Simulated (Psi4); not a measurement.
**SiN2H4Cl2 (SMILES N[Si](N)(Cl)Cl), step by step**

Aim: a series of 10 runs (PBE-D4/def2-SVP, PBE0-D4/def2-TZVP, PBE-D4/def2-TZVPP, r2SCAN-D4/def2-TZVPP, B3LYP-D4/def2-TZVPP, PBE0-D4/def2-TZVPP, wB97M-V/def2-TZVPP, CCSD(T)/def2-TZVPP, and more) of SiN2H4Cl2. 

Program for the calculation: Psi4 1.11.

## Step 1: The system as given

SiN2H4Cl2: 9 atoms, total charge 0, spin state singlet. As SMILES, `N[Si](N)(Cl)Cl`. The shape is that of a GFN2-xTB, rattled optimisation. This is one conformer, not always the lowest. The run starts from this shape.

Bond lengths: N1–Si2 1.771 Å, Si2–N3 1.676 Å, Si2–Cl4 2.045 Å, Si2–Cl5 1.957 Å, N1–H6 1.004 Å, N1–H7 1.051 Å, N3–H8 1.048 Å, N3–H9 1.055 Å. Some angles: N1–Si2–N3 102.5°, N1–Si2–Cl4 113.5°, N1–Si2–Cl5 105.7°, N3–Si2–Cl4 105.0°, N3–Si2–Cl5 117.9°, Cl4–Si2–Cl5 112.2°, Si2–N1–H6 121.4°, Si2–N1–H7 121.8°, Si2–N3–H8 120.3°, Si2–N3–H9 122.4°.

## Step 2: A structure relaxation at PBE-D4/def2-SVP (density fitting) (run 1)

The input, cl2h4n2si.in:

```
memory 5.5 GB

molecule geom {
  0 1
  N     -0.033266     1.369502    -0.523564
  Si    -0.046941    -0.396437    -0.393743
  N      0.164646    -0.640833     1.251003
  Cl    -1.863362    -1.232472    -0.822951
  Cl     1.359410    -1.026127    -1.599917
  H     -0.576021     1.943288     0.095618
  H      0.235979     1.856449    -1.414635
  H     -0.079938    -1.563102     1.683934
  H      1.041539    -0.345155     1.757681
  symmetry c1
}

set {
  basis                   def2-SVP
  reference               rks
  scf_type                df
  geom_maxiter            60
  max_force_g_convergence 0.0005
}

optimize("pbe-d4")
print_variables()
```

Launch:

```bash
$ psi4 cl2h4n2si.in cl2h4n2si.out -n 2
```

cl2h4n2si.out:

```text
Psi4 1.11 release

gradient() will perform analytic gradient computation.

   => Loading Basis Set <=

    Name: DEF2-SVP
    Role: ORBITAL
    Keyword: BASIS

   => PBE-D4(BJ,EEQ)ATM: Empirical Dispersion <=

        a1 =       0.385750
        a2 =       4.806885
       alp =      16.000000
        s6 =       1.000000
        s8 =       0.959481
        s9 =       1.000000
        ga =       3.000000
        gc =       2.000000
        wf =       6.000000

         ---------------------------------------------------------
                                   SCF
                              RKS Reference
                        2 Threads,   5245 MiB Core
         ---------------------------------------------------------

  ==> Geometry <==

    Molecular point group: c1
    Full point group: C1

    Geometry (in Angstrom), charge = 0, multiplicity = 1:

       Center              X                  Y                   Z               Mass
    ------------   -----------------  -----------------  -----------------  -----------------
         N            0.093471036981     1.969429432310     0.118326792149    14.003074004430
         SI           0.079796036981     0.203490432310     0.248147792149    27.976926534650
         N            0.291383036981    -0.040905567690     1.892893792149    14.003074004430
[... 5 lines of this table left out ...]
         H            1.168276036981     0.254772432310     2.399571792149     1.007825032230

  Running in c1 symmetry.

  Rotational constants: A =      0.09502  B =      0.06489  C =      0.05456 [cm^-1]
  Rotational constants: A =   2848.75610  B =   1945.30609  C =   1635.78420 [MHz]
  Nuclear repulsion =  376.725373432028505

  Charge       = 0
  Multiplicity = 1
  Electrons    = 66
  Nalpha       = 33
  Nbeta        = 33

  ==> Algorithm <==

  SCF Algorithm Type is DF.
  DIIS enabled.
  MOM disabled.
  Fractional occupation disabled.
  Guess Type is SAD.
  Energy threshold   = 1.00e-08
  Density threshold  = 1.00e-08
  Integral threshold = 1.00e-12

  ==> Primary Basis <==

  Basis Set: DEF2-SVP
    Blend: DEF2-SVP
    Number of shells: 48
    Number of basis functions: 102
    Number of Cartesian functions: 107
    Spherical Harmonics?: true
    Max angular momentum: 2

  ==> DFT Potential <==

   => LibXC <=

    Version 7.1.2

   => Composite Functional: PBE-D4BJEEQATM <=

    PBE GGA Exchange-Correlation Functional

    Deriv               =              1
    GGA                 =           TRUE
    Meta                =          FALSE

    Exchange Hybrid     =          FALSE
    MP2 Hybrid          =          FALSE

   => Exchange Functionals <=

    1.0000     XC_GGA_X_PBE

   => Correlation Functionals <=

    1.0000     XC_GGA_C_PBE

   => LibXC Density Thresholds  <==

    XC_GGA_C_PBE:  1.00E-12
    XC_GGA_X_PBE:  1.00E-15

   => Molecular Quadrature <=

    Radial Scheme          =       TREUTLER
    Pruning Scheme         =           NONE
    Nuclear Scheme         =       TREUTLER

    Blocking Scheme        =         OCTREE
    BS radius alpha        =              1
    Pruning alpha          =              1
    Radial Points          =             75
    Spherical Points       =            302
    Total Points           =         192025
    Total Blocks           =           1499
    Max Points             =            256
    Max Functions          =             99
    Weights Tolerance      =       1.00E-15

   => Loading Basis Set <=

    Name: (DEF2-SVP AUX)
    Role: JKFIT
    Keyword: DF_BASIS_SCF

  ==> Integral Setup <==

  DFHelper Memory: AOs need 0.051 GiB; user supplied 3.434 GiB.
  SCF_SUBTYPE=INCORE selected. In-core MEM_DF algorithm will be used.
  Using in-core AOs.

  ==> MemDFJK: Density-Fitted J/K Matrices <==

    J tasked:                   Yes
    K tasked:                    No
    wK tasked:                   No
    Memory [MiB]:              3516
    Algorithm:                 Core
    Schwarz Cutoff:           1E-12
    Mask sparsity (%):       2.8451
    Fitting Condition:        1E-10

   => Auxiliary Basis Set <=

  Basis Set: (DEF2-SVP AUX)
    Blend: DEF2-UNIVERSAL-JKFIT
    Number of shells: 188
    Number of basis functions: 610
    Number of Cartesian functions: 731
    Spherical Harmonics?: true
    Max angular momentum: 4

  Cached 100.0% of DFT collocation blocks in 0.408 [GiB].

  Minimum eigenvalue in the overlap matrix is 1.1874646435E-02.
  Reciprocal condition number of the overlap matrix is 2.4812728284E-03.
    Using symmetric orthogonalization.

  ==> Pre-Iterations <==

  SCF Guess: Superposition of Atomic Densities via on-the-fly atomic UHF (no occupation information).

   -------------------------
    Irrep   Nso     Nmo
   -------------------------
     A        102     102
   -------------------------
    Total     102     102
   -------------------------

  ==> Iterations <==

                           Total Energy        Delta E     RMS |[F,P]|

[... 1 line left out ...]
   @DF-RKS iter   1: -1320.26227331057248    4.23636e-01   1.12488e-02 ADIIS/DIIS
[... 3 lines left out ...]
   @DF-RKS iter   5: -1320.84256133015720   -5.02304e-03   5.32529e-04 ADIIS/DIIS
[... 3 lines left out ...]
   @DF-RKS iter   9: -1320.84389543974203   -1.89248e-07   1.17110e-06 DIIS
[... 3 lines left out ...]
   @DF-RKS iter  13: -1320.84389544739565   -2.72848e-12   3.19485e-09 DIIS
[... 36 lines left out ...]
    Nuclear Repulsion Energy =            376.7253734320285048
[... 3 lines left out ...]
    Empirical Dispersion Energy =          -0.0101208158314737
[... 17 lines left out ...]
 Dipole Y            :         -4.6847726            4.9909038            0.3061311
[... 124 lines left out ...]
	Measures of convergence in internal coordinates in au.
[... 144 lines left out ...]
                           Total Energy        Delta E     RMS |[F,P]|
[... 4 lines left out ...]
   @DF-RKS iter   3: -1320.85641696720472   -6.27747e-03   1.01052e-04 ADIIS/DIIS
[... 3 lines left out ...]
   @DF-RKS iter   7: -1320.85647466915339   -7.54972e-09   6.58582e-07 DIIS
[... 3 lines left out ...]
  Energy and wave function converged.
[... 17 lines left out ...]
    One-Electron Energy =               -2566.1320379866319854
[... 3 lines left out ...]
    VV10 Nonlocal Energy =                  0.0000000000000000
[... 17 lines left out ...]
 Dipole Z            :         -4.8858226            5.4799593            0.5941367
[... 97 lines left out ...]
	   Step    Total Energy     Delta E     Max Force     RMS Force      Max Disp      RMS Disp
[... 110 lines left out ...]
   @DF-RKS iter   0: -1320.84757295919599   -1.32085e+03   1.14627e-03
[... 3 lines left out ...]
   @DF-RKS iter   4: -1320.85870213352700   -2.16289e-05   1.54728e-05 DIIS
[... 3 lines left out ...]
   @DF-RKS iter   8: -1320.85870339765665   -5.97083e-10   6.96109e-08 DIIS
[... 9 lines left out ...]
    Final Occupation by Irrep:
[... 11 lines left out ...]
    Two-Electron Energy =                 962.8834214471334008
[... 3 lines left out ...]
    Total Energy =                      -1320.8587033976832572
[... 59 lines left out ...]
    Weights Tolerance      =       1.00E-15
[... 56 lines left out ...]
	  Convergence Criteria              o    5.00e-04 *             o             o             o
[... 103 lines left out ...]
   @DF-RKS iter   1: -1320.85887581818611   -6.81010e-03   8.44496e-05 DIIS
[... 3 lines left out ...]
   @DF-RKS iter   5: -1320.85891944808577   -1.79207e-07   1.50288e-06 DIIS
[... 3 lines left out ...]
   @DF-RKS iter   9: -1320.85891946174570   -2.27374e-12   1.03340e-08 DIIS
[... 14 lines left out ...]
  @DF-RKS Final Energy: -1320.85891946174570
[... 6 lines left out ...]
    DFT Exchange-Correlation Energy =     -92.1689021030192350
[... 17 lines left out ...]
 Dipole X            :         -0.9443231            1.1453829            0.2010598
[... 92 lines left out ...]
	                                 ==> Convergence Check <==
[... 78 lines left out ...]
    Weights Tolerance      =       1.00E-15
[... 23 lines left out ...]
   @DF-RKS iter   2: -1320.85893527087887    1.91798e-05   9.17879e-05 DIIS
[... 3 lines left out ...]
   @DF-RKS iter   6: -1320.85897889442072   -4.06726e-09   1.80773e-07 DIIS
[... 3 lines left out ...]
  Energy and wave function converged.
[... 36 lines left out ...]
    One-Electron Energy =               -2560.0360217831635055
[... 3 lines left out ...]
    VV10 Nonlocal Energy =                  0.0000000000000000
[... 17 lines left out ...]
 Dipole Z            :         -4.7782301            5.4514412            0.6732111
[... 25 lines left out ...]
  Nuclear repulsion =  369.504366756322554

   => Molecular Quadrature <=

    Radial Scheme          =       TREUTLER
    Pruning Scheme         =           NONE
    Nuclear Scheme         =       TREUTLER

    Blocking Scheme        =         OCTREE
    BS radius alpha        =              1
    Pruning alpha          =              1
    Radial Points          =             75
    Spherical Points       =            302
    Total Points           =         192102
    Total Blocks           =           1491
    Max Points             =            256
    Max Functions          =             98
    Weights Tolerance      =       1.00E-15

  -Total Gradient:
     Atom            X                  Y                   Z
    ------   -----------------  -----------------  -----------------
       1       -0.000647268290    -0.000143268454    -0.000086602292
       2        0.001085888322     0.000059995622    -0.000214726335
       3       -0.000483478978     0.000297465901     0.000416370073
[... 5 lines of this table left out ...]
       9        0.000395599756     0.000032883391    -0.000079555720

	total time  =          1 seconds =       0.02 minutes

    			-----------------------------------------

    			 OPTKING 3.0: for geometry optimizations

    			        with contributions from

    			-----------------------------------------

	                            ===> Fragment 1 <==

	 Z (Atomic Numbers)          Masses                          Geom
	       7.000000            14.003074          0.24018220  3.75586010  0.23421096
	      14.000000            27.976927          0.12396034  0.53757961  0.58907622
	       7.000000            14.003074          0.55406197 -0.16804925  3.72868972
[... 5 lines of this table left out ...]
	       1.000000             1.007825          2.20013477  0.39340671  4.57592243

	 - Coordinate -           - BOHR/RAD -       - ANG/DEG -
	 R(1,2)           =         3.239871           1.714466
	 R(1,6)           =         1.931793           1.022261
	 R(1,7)           =         1.930691           1.021677
[... 28 lines of this table left out ...]
	 D(5,2,3,9)       =         1.020157          58.450683

	        --- Internal Coordinate Step in ANG or DEG, aJ/ANG or AJ/DEG ---
	-------------------------------------------------------------------------------
	           Coordinate      Previous         Force          Change          New
	           ----------      --------        ------          ------        ------
	               R(1,2)       1.71447        0.00020        0.00099       1.71546
	               R(1,6)       1.02226        0.00267        0.00047       1.02273
	               R(1,7)       1.02168       -0.00046        0.00022       1.02189
[... 28 lines of this table left out ...]
	           D(5,2,3,9)      58.45068        0.00000        0.40530      58.85598
	-------------------------------------------------------------------------------

	                                 ==> Convergence Check <==

	Measures of convergence in internal coordinates in au.

	Criteria marked as inactive (o), active & met (*), and active & unmet ( ).

	----------------------------------------------------------------------------------------------
	   Step    Total Energy     Delta E     Max Force     RMS Force      Max Disp      RMS Disp
	----------------------------------------------------------------------------------------------
	  Convergence Criteria              o    5.00e-04 *             o             o             o
	----------------------------------------------------------------------------------------------
	     5   -1320.85897889   -5.94e-05 o    3.98e-04 *    1.93e-04 o    1.84e-02 o    7.78e-03 o  ~
	----------------------------------------------------------------------------------------------

Next Geometry in Ang
	Fragment 1 (Ang)

	    N   0.1339197014   1.9891430041   0.1280363656
	   Si   0.0654464785   0.2850421915   0.3128249160
	    N   0.2953393101  -0.0910388040   1.9721926253
[... 5 lines of this table left out ...]
	    H   1.1623633987   0.2089415896   2.4254097999

    Final optimized geometry and variables:
    Molecular point group: c1
    Full point group: C1

    Geometry (in Angstrom), charge = 0, multiplicity = 1:

    N            0.127098945315     1.987515569306     0.123939105120
    SI           0.065596985263     0.284474881109     0.311725710965
    N            0.293196969445    -0.088927830884     1.973137626818
[... 5 lines of this table left out ...]
    H            1.164261180118     0.208181863678     2.421473867418

  Variable Map:
  ----------------------------------------------------------------------------
  "CURRENT ENERGY"                                 =>   -1320.858978894592
  "CURRENT REFERENCE ENERGY"                       =>   -1320.858978894592
  "DD SOLVATION ENERGY"                            =>       0.000000000000
  "DFT FUNCTIONAL TOTAL ENERGY"                    =>   -1320.848985507473
  "DFT TOTAL ENERGY"                               =>   -1320.858978894592
  "DFT VV10 ENERGY"                                =>       0.000000000000
  "DFT XC ENERGY"                                  =>     -92.167281894136
  "DISPERSION CORRECTION ENERGY"                   =>      -0.009993387120
  "GRID ELECTRONS ALPHA"                           =>      32.999987136297
  "GRID ELECTRONS BETA"                            =>      32.999987136297
  "GRID ELECTRONS TOTAL"                           =>      65.999974272595
  "NUCLEAR REPULSION ENERGY"                       =>     369.504366756323
  "ONE-ELECTRON ENERGY"                            =>   -2560.036021783164
  "OPTIMIZATION ITERATIONS"                        =>       5.000000000000
  "PBE-D4(BJ,EEQ)ATM DISPERSION CORRECTION ENERGY" =>      -0.009993387120
  "PCM POLARIZATION ENERGY"                        =>       0.000000000000
  "PE ENERGY"                                      =>       0.000000000000
  "SCF ITERATION ENERGY"                           =>   -1320.858978894592
  "SCF ITERATIONS"                                 =>       9.000000000000
  "SCF TOTAL ENERGY"                               =>   -1320.858978894592
  "TWO-ELECTRON ENERGY"                            =>     961.849951413504
  "XC GRID RADIAL POINTS"                          =>      75.000000000000
  "XC GRID SPHERICAL POINTS"                       =>     302.000000000000
  "XC GRID TOTAL POINTS"                           =>  192102.000000000000

  Array Variable Map:
  ----------------------------------------------------------------------------
  "-D GRADIENT"                                    =>       0.000092576245 ... 0.000130439247 9 by 3
  "CURRENT DIPOLE"                                 =>       0.169248919610 ... 0.673211087812 1 by 3
  "CURRENT GRADIENT"                               =>      -0.000647268290 ... -0.000079555720 9 by 3
  "DFT TOTAL GRADIENT"                             =>      -0.000647268290 ... -0.000079555720 9 by 3
  "DISPERSION CORRECTION GRADIENT"                 =>       0.000092576245 ... 0.000130439247 9 by 3
  "PBE-D4(BJ,EEQ)ATM DISPERSION CORRECTION GRADIENT" =>       0.000092576245 ... 0.000130439247 9 by 3
  "SCF DIPOLE"                                     =>       0.169248919610 ... 0.673211087812 1 by 3
  "SCF TOTAL ENERGIES"                             =>   -1320.856707643647 ... -1320.858978894592 1 by 10
  "SCF TOTAL GRADIENT"                             =>      -0.000647268290 ... -0.000079555720 9 by 3

    Psi4 run time: 0:00:20.15

[set-up sections that repeat, and orbital energies of the middle runs, are left out above]
```

Standard output:

```text
Optimizer: Optimization complete!
```

Wall time 21 s (2 threads of AMD EPYC 9R45 (Zen 5), shared host); peak memory 0.75 GiB.

Steps, from the record of the run:

| step | energy from the first frame kept (eV) | largest force (eV/Å) |
| --- | --- | --- |
| 0 | 0.0000 | 3.8407 |
| 1 | -0.3423 | 1.6238 |
| 2 | -0.4029 | 0.4448 |
| 3 | -0.4088 | 0.1937 |
| 4 | -0.4104 | 0.0570 |

After the run. Bond lengths: N1–Si2 1.714 Å, Si2–N3 1.718 Å, Si2–Cl4 2.090 Å, Si2–Cl5 2.087 Å, N1–H6 1.022 Å, N1–H7 1.022 Å, N3–H8 1.023 Å, N3–H9 1.024 Å. Some angles: N1–Si2–N3 108.5°, N1–Si2–Cl4 117.0°, N1–Si2–Cl5 104.7°, N3–Si2–Cl4 104.3°, N3–Si2–Cl5 117.2°, Cl4–Si2–Cl5 105.7°, Si2–N1–H6 119.0°, Si2–N1–H7 120.0°, Si2–N3–H8 118.3°, Si2–N3–H9 118.2°.

[end of part 1 of 2]
